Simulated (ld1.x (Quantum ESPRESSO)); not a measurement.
# Pseudopotential generation for Li: TM, LDA (PW92)

Do these settings give a usable potential? It is generated, then checked for transferability, scattering, ghosts and hardness.

The numbers are computed with ld1.x (Quantum ESPRESSO) 7.5 (LDA (PW92), scalar-relativistic, spin-unpolarised reference atom).

### 1 Settings

The settings as typed:

| Property | Result |
| --- | --- |
| element | lithium (Li, Z = 3) |
| type | norm-conserving Troullier–Martins (Kleinman–Bylander form) |
| frozen core | none |
| valence charge | 3 |
| reference configuration | 1s2 2s0.75 2p0.25 |
| partial waves | 2p (bound): rc 4.20 bohr; 3d channel at -0.2 Ry: rc 4.35 bohr; 1s (bound): rc 0.65 bohr |
| occupied shells without a wave | 2s |
| local potential | the s channel |
| core correction | not asked for |

### 2 Generation

Li.in reads:

```
 &input
   title='Li', zed=3., rel=1, dft='PW', iswitch=3,
   config='[He] 2s0.75 2p0.25 3d-2',
   nld=3, rlderiv=4.70, eminld=-6.0, emaxld=5.0, deld=0.02
 /
 &inputp
   pseudotype=2, tm=.true., lloc=0,
   nlcc=.false.,
   file_pseudopw='Li.UPF', file_wfcaegen='ae.wfc', file_wfcncgen='nc.wfc', file_beta='beta', file_chi='chi'
 /
3
2P  2  1   0.25   0.00  4.20  4.20  0.0
3D  3  2  -2.00  -0.20  4.35  4.35  0.0
1S  1  0   2.00   0.00  0.65  0.65  0.0
 &test
   configts(1)='1s2 2s0.75 2p0.25'
 /
```

The run is started by

```sh
$ ld1.x < Li.in > Li.out
```

Output in Li.out (without the banner and most projector matrices):

```text
     Program LD1 v.7.5
     --------------------------- All-electron run ----------------------------

     Li
     scalar relativistic calculation

     atomic number is  3.00
     dft =PW   lsd =0 sic =0 latt =0  beta=0.20 tr2=1.0E-14
     Exchange-correlation= PW
                           (   1   4   0   0   0   0   0)
     mesh =1017 r(mesh) =  99.62247 a.u. xmin = -7.00 dx = 0.01250
     1 Ry =  13.60569312 eV, c = 137.03599908

     n l     nl                  e(Ry)          e(Ha)          e(eV)
     1 0     1S 1( 2.00)        -3.7845        -1.8923       -51.4914
     2 0     2S 1( 0.75)        -0.2211        -0.1106        -3.0087
     2 1     2P 1( 0.25)        -0.0927        -0.0463        -1.2606

     final scf error:  2.3E-15 reached in  12 iterations

     Etot =     -14.638658 Ry,      -7.319329 Ha,    -199.169084 eV

     Ekin =      14.447653 Ry,       7.223826 Ha,     196.570328 eV
     Encl =     -33.710447 Ry,     -16.855223 Ha,    -458.653995 eV
     Eh   =       7.911807 Ry,       3.955904 Ha,     107.645624 eV
     Exc  =      -3.287671 Ry,      -1.643835 Ha,     -44.731040 eV

     normalization and overlap integrals

     s(1S/1S) =  1.000000  <r> =   0.5883  <r2> =    0.4756  r(max) =   0.3638
     s(2S/2S) =  1.000000  <r> =   3.9239  <r2> =   18.3972  r(max) =   3.1233
     s(2P/2P) =  1.000000  <r> =   5.0115  <r2> =   31.0302  r(max) =   3.8628

     ------------------------ End of All-electron run ------------------------

     --------------------- Generating NC pseudopotential ---------------------

      Generating local pot.: lloc=0, matching radius rcloc =   0.6500

      Wfc   2P  rcut= 4.164  Using Troullier-Martins method

      Wfc   3D  rcut= 4.377  Using Troullier-Martins method

     ------------------- End of pseudopotential generation -------------------

     [... the all-electron block is printed once more ...]


     Computing logarithmic derivative in   4.68871
     Computing logarithmic derivative in   4.68871
     Computing the partial wave expansion
       no projector for channel:   0
     R is outside the sphere for l=    1 j= 0.00
     R is outside the sphere for l=    2 j= 0.00

     ---------------------- Testing the pseudopotential ----------------------

     Li
     scalar relativistic calculation

     atomic number is  3.00   valence charge is  3.00
     dft =PW   lsd =0 sic =0 latt =0  beta=0.20 tr2=1.0E-14
     mesh =1017 r(mesh) =  99.62247 xmin = -7.00 dx = 0.01250

     n l     nl             e AE (Ry)        e PS (Ry)    De AE-PS (Ry)
     1 0     1S   1( 2.00)       -3.78455       -3.78460        0.00005
     2 0     2S   1( 0.75)       -0.22114       -0.22050       -0.00064
     2 1     2P   1( 0.25)       -0.09265       -0.09265        0.00000

     eps = 3.4E-15  iter = 15

     Etot =     -14.638658 Ry,      -7.319329 Ha,    -199.169084 eV
     Etotps =   -14.572942 Ry,      -7.286471 Ha,    -198.274974 eV

     Ekin =      13.280305 Ry,       6.640153 Ha,     180.687758 eV
     Encl =     -32.439838 Ry,     -16.219919 Ha,    -441.366486 eV
     Ehrt =       7.832346 Ry,       3.916173 Ha,     106.564498 eV
     Ecxc =      -3.244501 Ry,      -1.622250 Ha,     -44.143679 eV
     Epseu=      -0.001254 Ry,      -0.000627 Ha,      -0.017064 eV

     ---------------------- End of pseudopotential test ----------------------
```

Wall time 0.84 s (1 thread of Neoverse-V1, shared host). This counts the later configuration tests of the new file too.

Partial waves on a coarse radial grid (AE all-electron, PS pseudo):

```csv
r (bohr),2p AE,2p PS
0.217,0.0169,0.0070
0.435,0.0524,0.0275
0.652,0.0941,0.0595
0.870,0.1371,0.1008
1.088,0.1786,0.1476
1.305,0.2172,0.1961
1.522,0.2529,0.2431
1.740,0.2855,0.2859
1.957,0.3148,0.3223
2.175,0.3409,0.3520
2.392,0.3634,0.3749
2.610,0.3825,0.3922
2.827,0.3980,0.4049
3.045,0.4103,0.4143
3.262,0.4192,0.4212
3.480,0.4253,0.4259
3.697,0.4285,0.4286
3.915,0.4293,0.4293
4.132,0.4277,0.4277
4.350,0.4242,0.4242
4.567,0.4189,0.4189
4.785,0.4120,0.4120
5.002,0.4038,0.4038
5.220,0.3945,0.3945
5.437,0.3842,0.3842
5.655,0.3732,0.3732
```

### 3 Transferability test

Li.test.in reads:

```
 &input
   title='Li', zed=3., rel=1, dft='PW', iswitch=2,
   config='[He] 2s0.75 2p0.25 3d-2'
 /
 &test
   file_pseudo='Li.UPF', nconf=8,
   configts(1)='1s2 2s0.75 2p0.25',
   configts(2)='1s2 2s1 2p0',
   configts(3)='1s2 2s0 2p0',
   configts(4)='1s2 2s0.5 2p0',
   configts(5)='1s1 2s1 2p0',
   configts(6)='1s2 2s0 2p1',
   configts(7)='1s2 2s0.75 2p0.25', lsdts(7)=1,
   configts(8)='1s2 2s1 2p0', lsdts(8)=1
 /
```

The run is started by

```sh
$ ld1.x < Li.test.in > Li.test.out
```

Li.test.out, the pseudopotential blocks, each with the warnings that came before it:

```text
     ---------------------- Testing the pseudopotential ----------------------

     Li
     scalar relativistic calculation

     atomic number is  3.00   valence charge is  3.00
     dft =PW   lsd =0 sic =0 latt =0  beta=0.20 tr2=1.0E-14
     mesh =1017 r(mesh) =  99.62247 xmin = -7.00 dx = 0.01250

     n l     nl             e AE (Ry)        e PS (Ry)    De AE-PS (Ry)
     1 0     1S   1( 2.00)       -3.78455       -3.78460        0.00005
     2 0     2S   1( 0.75)       -0.22114       -0.22050       -0.00064
     2 1     2P   1( 0.25)       -0.09265       -0.09265        0.00000

     eps = 3.2E-15  iter = 15

     Etot =     -14.638658 Ry,      -7.319329 Ha,    -199.169084 eV
     Etotps =   -14.572942 Ry,      -7.286471 Ha,    -198.274974 eV

     Ekin =      13.280305 Ry,       6.640153 Ha,     180.687758 eV
     Encl =     -32.439838 Ry,     -16.219919 Ha,    -441.366486 eV
     Ehrt =       7.832346 Ry,       3.916173 Ha,     106.564498 eV
     Ecxc =      -3.244501 Ry,      -1.622250 Ha,     -44.143679 eV
     Epseu=      -0.001254 Ry,      -0.000627 Ha,      -0.017064 eV

     ---------------------- End of pseudopotential test ----------------------

     ---------------------- Testing the pseudopotential ----------------------

     Li
     scalar relativistic calculation

     atomic number is  3.00   valence charge is  3.00
     dft =PW   lsd =0 sic =0 latt =0  beta=0.20 tr2=1.0E-14
     mesh =1017 r(mesh) =  99.62247 xmin = -7.00 dx = 0.01250

     n l     nl             e AE (Ry)        e PS (Ry)    De AE-PS (Ry)
     1 0     1S   1( 2.00)       -3.75674       -3.75576       -0.00099
     2 0     2S   1( 1.00)       -0.21122       -0.21050       -0.00072
     2 1     2P   1( 0.00)       -0.08279       -0.08294        0.00015

     eps = 6.4E-15  iter = 14

     Etot =     -14.670761 Ry,      -7.335380 Ha,    -199.605871 eV
     Etotps =   -14.604858 Ry,      -7.302429 Ha,    -198.709211 eV
     dEtot_ae =      -0.032103 Ry
     dEtot_ps =      -0.031916 Ry,   Delta E=      -0.000188 Ry

     Ekin =      13.308132 Ry,       6.654066 Ha,     181.066362 eV
     Encl =     -32.556833 Ry,     -16.278417 Ha,    -442.958284 eV
     Ehrt =       7.905133 Ry,       3.952566 Ha,     107.554808 eV
     Ecxc =      -3.261289 Ry,      -1.630644 Ha,     -44.372096 eV

     ---------------------- End of pseudopotential test ----------------------

     Warning: n=2, l=1 expected 0 nodes, found 1
     ---------------------- Testing the pseudopotential ----------------------

     Li
     scalar relativistic calculation

     atomic number is  3.00   valence charge is  3.00
     dft =PW   lsd =0 sic =0 latt =0  beta=0.20 tr2=1.0E-14
     mesh =1017 r(mesh) =  99.62247 xmin = -7.00 dx = 0.01250

     n l     nl             e AE (Ry)        e PS (Ry)    De AE-PS (Ry)
     1 0     1S   1( 2.00)       -4.38025       -4.37668       -0.00357
     2 0     2S   1( 0.00)       -0.47987       -0.47775       -0.00212
     2 1     2P   1( 0.00)       -0.33584       -0.41909        0.08325  !

     eps = 4.4E-15  iter = 12

     Etot =     -14.285865 Ry,      -7.142933 Ha,    -194.369102 eV
     Etotps =   -14.221246 Ry,      -7.110623 Ha,    -193.489915 eV
     dEtot_ae =       0.352792 Ry
     dEtot_ps =       0.351695 Ry,   Delta E=       0.001097 Ry

     Ekin =      12.960848 Ry,       6.480424 Ha,     176.341318 eV
     Encl =     -30.580272 Ry,     -15.290136 Ha,    -416.065792 eV
     Ehrt =       6.417197 Ry,       3.208598 Ha,      87.310411 eV
     Ecxc =      -3.019019 Ry,      -1.509510 Ha,     -41.075852 eV

     ---------------------- End of pseudopotential test ----------------------

     ---------------------- Testing the pseudopotential ----------------------

     Li
     scalar relativistic calculation

     atomic number is  3.00   valence charge is  3.00
     dft =PW   lsd =0 sic =0 latt =0  beta=0.20 tr2=1.0E-14
     mesh =1017 r(mesh) =  99.62247 xmin = -7.00 dx = 0.01250

     n l     nl             e AE (Ry)        e PS (Ry)    De AE-PS (Ry)
     1 0     1S   1( 2.00)       -4.04200       -4.03994       -0.00205
     2 0     2S   1( 0.50)       -0.39090       -0.38964       -0.00126
     2 1     2P   1( 0.00)       -0.24708       -0.24626       -0.00082

     eps = 7.2E-15  iter = 10

     Etot =     -14.520610 Ry,      -7.260305 Ha,    -197.562960 eV
     Etotps =   -14.455194 Ry,      -7.227597 Ha,    -196.672937 eV
     dEtot_ae =       0.118048 Ry
     dEtot_ps =       0.117748 Ry,   Delta E=       0.000300 Ry

     Ekin =      13.175652 Ry,       6.587826 Ha,     179.263876 eV
     Encl =     -31.661225 Ry,     -15.830612 Ha,    -430.772908 eV
     Ehrt =       7.164539 Ry,       3.582270 Ha,      97.478519 eV
     Ecxc =      -3.134160 Ry,      -1.567080 Ha,     -42.642425 eV

     ---------------------- End of pseudopotential test ----------------------

     ---------------------- Testing the pseudopotential ----------------------

     Li
     scalar relativistic calculation

     atomic number is  3.00   valence charge is  3.00
     dft =PW   lsd =0 sic =0 latt =0  beta=0.20 tr2=1.0E-14
     mesh =1017 r(mesh) =  99.62247 xmin = -7.00 dx = 0.01250

     n l     nl             e AE (Ry)        e PS (Ry)    De AE-PS (Ry)
     1 0     1S   1( 1.00)       -6.22221       -6.20435       -0.01786  !
     2 0     2S   1( 1.00)       -0.90387       -0.89891       -0.00496
     2 1     2P   1( 0.00)       -0.74610       -0.74610        0.00000

     eps = 3.7E-16  iter =  9

     Etot =      -9.717759 Ry,      -4.858880 Ha,    -132.216848 eV
     Etotps =    -9.659192 Ry,      -4.829596 Ha,    -131.419997 eV
     dEtot_ae =       4.920899 Ry
     dEtot_ps =       4.913750 Ry,   Delta E=       0.007148 Ry

     Ekin =       8.754148 Ry,       4.377074 Ha,     119.106258 eV
     Encl =     -19.794651 Ry,      -9.897326 Ha,    -269.319951 eV
     Ehrt =       3.086149 Ry,       1.543075 Ha,      41.989198 eV
     Ecxc =      -1.704838 Ry,      -0.852419 Ha,     -23.195502 eV

     ---------------------- End of pseudopotential test ----------------------

     ---------------------- Testing the pseudopotential ----------------------

     Li
     scalar relativistic calculation

     atomic number is  3.00   valence charge is  3.00
     dft =PW   lsd =0 sic =0 latt =0  beta=0.20 tr2=1.0E-14
     mesh =1017 r(mesh) =  99.62247 xmin = -7.00 dx = 0.01250

     n l     nl             e AE (Ry)        e PS (Ry)    De AE-PS (Ry)
     1 0     1S   1( 2.00)       -3.86284       -3.86336        0.00052
     2 0     2S   1( 0.00)       -0.24563       -0.24519       -0.00044
     2 1     2P   1( 1.00)       -0.11624       -0.11608       -0.00016

     eps = 7.1E-16  iter = 11

     Etot =     -14.541936 Ry,      -7.270968 Ha,    -197.853116 eV
     Etotps =   -14.476519 Ry,      -7.238259 Ha,    -196.963071 eV
     dEtot_ae =       0.096722 Ry
     dEtot_ps =       0.096423 Ry,   Delta E=       0.000299 Ry

     Ekin =      13.195910 Ry,       6.597955 Ha,     179.539504 eV
     Encl =     -32.107232 Ry,     -16.053616 Ha,    -436.841143 eV
     Ehrt =       7.637913 Ry,       3.818957 Ha,     103.919106 eV
     Ecxc =      -3.202479 Ry,      -1.601239 Ha,     -43.571942 eV
     Epseu=      -0.000632 Ry,      -0.000316 Ha,      -0.008596 eV

     ---------------------- End of pseudopotential test ----------------------

     ---------------------- Testing the pseudopotential ----------------------

     Li
     scalar relativistic calculation

     atomic number is  3.00   valence charge is  3.00
     dft =PW   lsd =1 sic =0 latt =0  beta=0.20 tr2=1.0E-14
     mesh =1017 r(mesh) =  99.62247 xmin = -7.00 dx = 0.01250

     n l     nl             e AE (Ry)        e PS (Ry)    De AE-PS (Ry)
     1 0     1S   1( 1.00)       -3.77469       -3.77460       -0.00009
     2 0     2S   1( 0.75)       -0.24108       -0.24040       -0.00068
     2 1     2P   1( 0.25)       -0.10730       -0.10768        0.00038
     1 0     1S   2( 1.00)       -3.76161       -3.76261        0.00100
     2 0     2S   2( 0.00)       -0.15840       -0.15762       -0.00079
     2 1     2P   2( 0.00)       -0.04546       -0.04507       -0.00039

     eps = 8.8E-15  iter = 19

     Etot =     -14.654616 Ry,      -7.327308 Ha,    -199.386204 eV
     Etotps =   -14.588971 Ry,      -7.294486 Ha,    -198.493065 eV
     dEtot_ae =      -0.015958 Ry
     dEtot_ps =      -0.016029 Ry,   Delta E=       0.000071 Ry

     Ekin =      13.303879 Ry,       6.651939 Ha,     181.008493 eV
     Encl =     -32.493104 Ry,     -16.246552 Ha,    -442.091203 eV
     Ehrt =       7.872088 Ry,       3.936044 Ha,     107.105218 eV
     Ecxc =      -3.268781 Ry,      -1.634391 Ha,     -44.474031 eV
     Epseu=      -0.003053 Ry,      -0.001527 Ha,      -0.041541 eV

     ---------------------- End of pseudopotential test ----------------------

     ---------------------- Testing the pseudopotential ----------------------

     Li
     scalar relativistic calculation

     atomic number is  3.00   valence charge is  3.00
     dft =PW   lsd =1 sic =0 latt =0  beta=0.20 tr2=1.0E-14
     mesh =1017 r(mesh) =  99.62247 xmin = -7.00 dx = 0.01250

     n l     nl             e AE (Ry)        e PS (Ry)    De AE-PS (Ry)
     1 0     1S   1( 1.00)       -3.74950       -3.74824       -0.00125
     2 0     2S   1( 1.00)       -0.23261       -0.23183       -0.00079
     2 1     2P   1( 0.00)       -0.09837       -0.09837        0.00000
     1 0     1S   2( 1.00)       -3.73404       -3.73347       -0.00057
     2 0     2S   2( 0.00)       -0.14794       -0.14736       -0.00057
     2 1     2P   2( 0.00)       -0.03623       -0.03610       -0.00013

     eps = 1.9E-15  iter = 22

     Etot =     -14.688111 Ry,      -7.344056 Ha,    -199.841933 eV
     Etotps =   -14.622154 Ry,      -7.311077 Ha,    -198.944537 eV
     dEtot_ae =      -0.049453 Ry
     dEtot_ps =      -0.049212 Ry,   Delta E=      -0.000242 Ry

     Ekin =      13.332050 Ry,       6.666025 Ha,     181.391779 eV
     Encl =     -32.609438 Ry,     -16.304719 Ha,    -443.674004 eV
     Ehrt =       7.941806 Ry,       3.970903 Ha,     108.053781 eV
     Ecxc =      -3.286572 Ry,      -1.643286 Ha,     -44.716094 eV

     ---------------------- End of pseudopotential test ----------------------
```

Energies count from the reference configuration 1s2 2s0.75 2p0.25; the error is all-electron less pseudo. Spin-polarised rows fill open shells by Hund's rule and count from the unpolarised reference. A star marks tests that logged a warning.

```csv
valence configuration,charge,ΔE all-electron (eV),error AE − PS (meV)
1s2 2s1 2p0,0,-0.437,-2.6
1s2 2s0 2p0 *,+1,4.800,+15
1s2 2s0.5 2p0,+0.5,1.606,+4.1
1s1 2s1 2p0,+1,66.952,+97
1s2 2s0 2p1,0,1.316,+4.1
1s2 2s0.75 2p0.25 (spin-polarised),0,-0.217,+1.0
1s2 2s1 2p0 (spin-polarised),0,-0.673,-3.3
```

### 4 Scattering by logarithmic derivatives

Taken from the files of the generation run. The phase is arctan(r·u′/u) with u = r·R, unwrapped, with energies in Ry. A pole is an energy at which the radial function vanishes at the test radius. The pseudo phase is shifted by a multiple of π to meet the all-electron one at the reference energy. Levels narrower than the energy grid can be missing from the poles. The last column is the largest difference on the grid between −1 and +1 Ry.

| channel | radius (bohr) | reference (Ry) | poles AE | poles PS | window around the reference with phases within 0.05 rad (Ry) | largest difference near zero (rad) |
| --- | --- | --- | --- | --- | --- | --- |
| s | 4.69 | -3.78 | 0.03, 1.81, 4.66 | 0.03, 1.82, 4.69 | below 3.0 | 0.031 |
| p | 4.69 | -0.09 | 0.20, 1.68, 4.14 | 0.20, 2.11 | below 0.6 | 0.320 |
| d | 4.69 | -0.20 | 0.99, 3.05 | 1.02, 3.99 | below 1.4 | 0.009 |

Phases (rad) along the scan:

```csv
E (Ry),p AE,p PS,s AE,s PS
-6.00,1.483,1.483,1.482,1.482
-5.48,1.478,1.478,1.478,1.478
-4.96,1.474,1.474,1.472,1.472
-4.44,1.468,1.468,1.467,1.467
-3.92,1.461,1.461,1.459,1.459
-3.40,1.452,1.452,1.450,1.450
-2.88,1.442,1.442,1.439,1.439
-2.36,1.427,1.427,1.423,1.423
-1.84,1.406,1.406,1.401,1.401
-1.32,1.373,1.373,1.361,1.361
-0.80,1.303,1.302,1.267,1.267
-0.28,0.951,0.951,-0.127,-0.117
0.24,-1.614,-1.608,-1.732,-1.730
0.76,-2.583,-2.263,-2.865,-2.835
1.28,-4.571,-4.451,-4.548,-4.545
1.80,-4.741,-4.660,-4.710,-4.708
2.32,-4.898,-4.742,-4.813,-4.810
2.84,-6.759,-4.813,-5.077,-5.061
3.36,-7.719,-4.938,-7.464,-7.441
3.88,-7.823,-5.716,-7.754,-7.750
4.40,-7.882,-7.544,-7.829,-7.827
4.92,-7.950,-7.731,-7.877,-7.874
```

### 5 Cutoff and ghost test in a Bessel basis

This step uses the generator's waves and projectors in a separate script. Basis: spherical Bessel functions vanishing at 20 bohr, q² up to the cutoff; potential fixed at the reference.

All-electron valence levels (Ry): 2p -0.0926, 1s -3.7845, 2s -0.2211. The lowest levels of each channel (Ry) by cutoff; the last column sums, over occupied levels, occupation times the distance from the level at 400 Ry. A positive value at high cutoff is not a bound level.

| cutoff (Ry) | p #1 | d #1 | s #1 | s #2 | f #1 | Σ f·Δε (mRy) |
| --- | --- | --- | --- | --- | --- | --- |
| 8 | -0.0926 | 0.0342 | -1.7522 | -0.1377 | 0.0899 | 4126.8 |
| 25 | -0.0926 | 0.0133 | -2.6982 | -0.1817 | 0.0899 | 2201.8 |
| 50 | -0.0926 | -0.0421 | -3.3455 | -0.2061 | 0.0899 | 889.1 |
| 100 | -0.0926 | -0.0474 | -3.7103 | -0.2181 | 0.0899 | 150.4 |
| 180 | -0.0926 | -0.0503 | -3.7822 | -0.2204 | 0.0899 | 4.7 |
| 400 | -0.0926 | -0.0520 | -3.7846 | -0.2205 | 0.0899 | 0.0 |

The sum stays within 10 mRy from 180 Ry and within 1 mRy only somewhere over 300 Ry. The sum leaves out empty levels, which can need more. Ghost test: ghost state, bound below the all-electron valence or empty levels of the same l: d at -0.71 eV.

### 6 Results

| quantity | value |
| --- | --- |
| cutoffs for 10 and 1 mRy, occupied levels | 180 Ry and over 300 Ry |
| bound ghosts | d at -0.71 eV |
| largest test error (AE − PS), unpolarised tests | +97 meV, for 1s1 2s1 2p0 |
| largest phase difference near zero energy, channels read | 0.320 rad |

In words: It has a bound ghost (d), a state that the atom doesn't have, and that rules the file out. By total energies transferability is fair: the largest error is 97 meV on 67.0 eV, for 1s1 2s1 2p0. That test lies far up in energy; among those under 40 eV, nearer to bonding, the largest error is 15 meV. By its cutoff, 180 Ry for the looser tolerance, it is very hard. The tighter tolerance needs over 300 Ry, and converged work needs a cutoff nearer that. The slowest occupied level is 1s: taken alone it needs 300 Ry to come within 1 mRy, against 140 Ry for 2s. Of the channels read, p scatters worst near zero energy, by up to 0.32 rad. All of this concerns the isolated atom, not yet a solid.
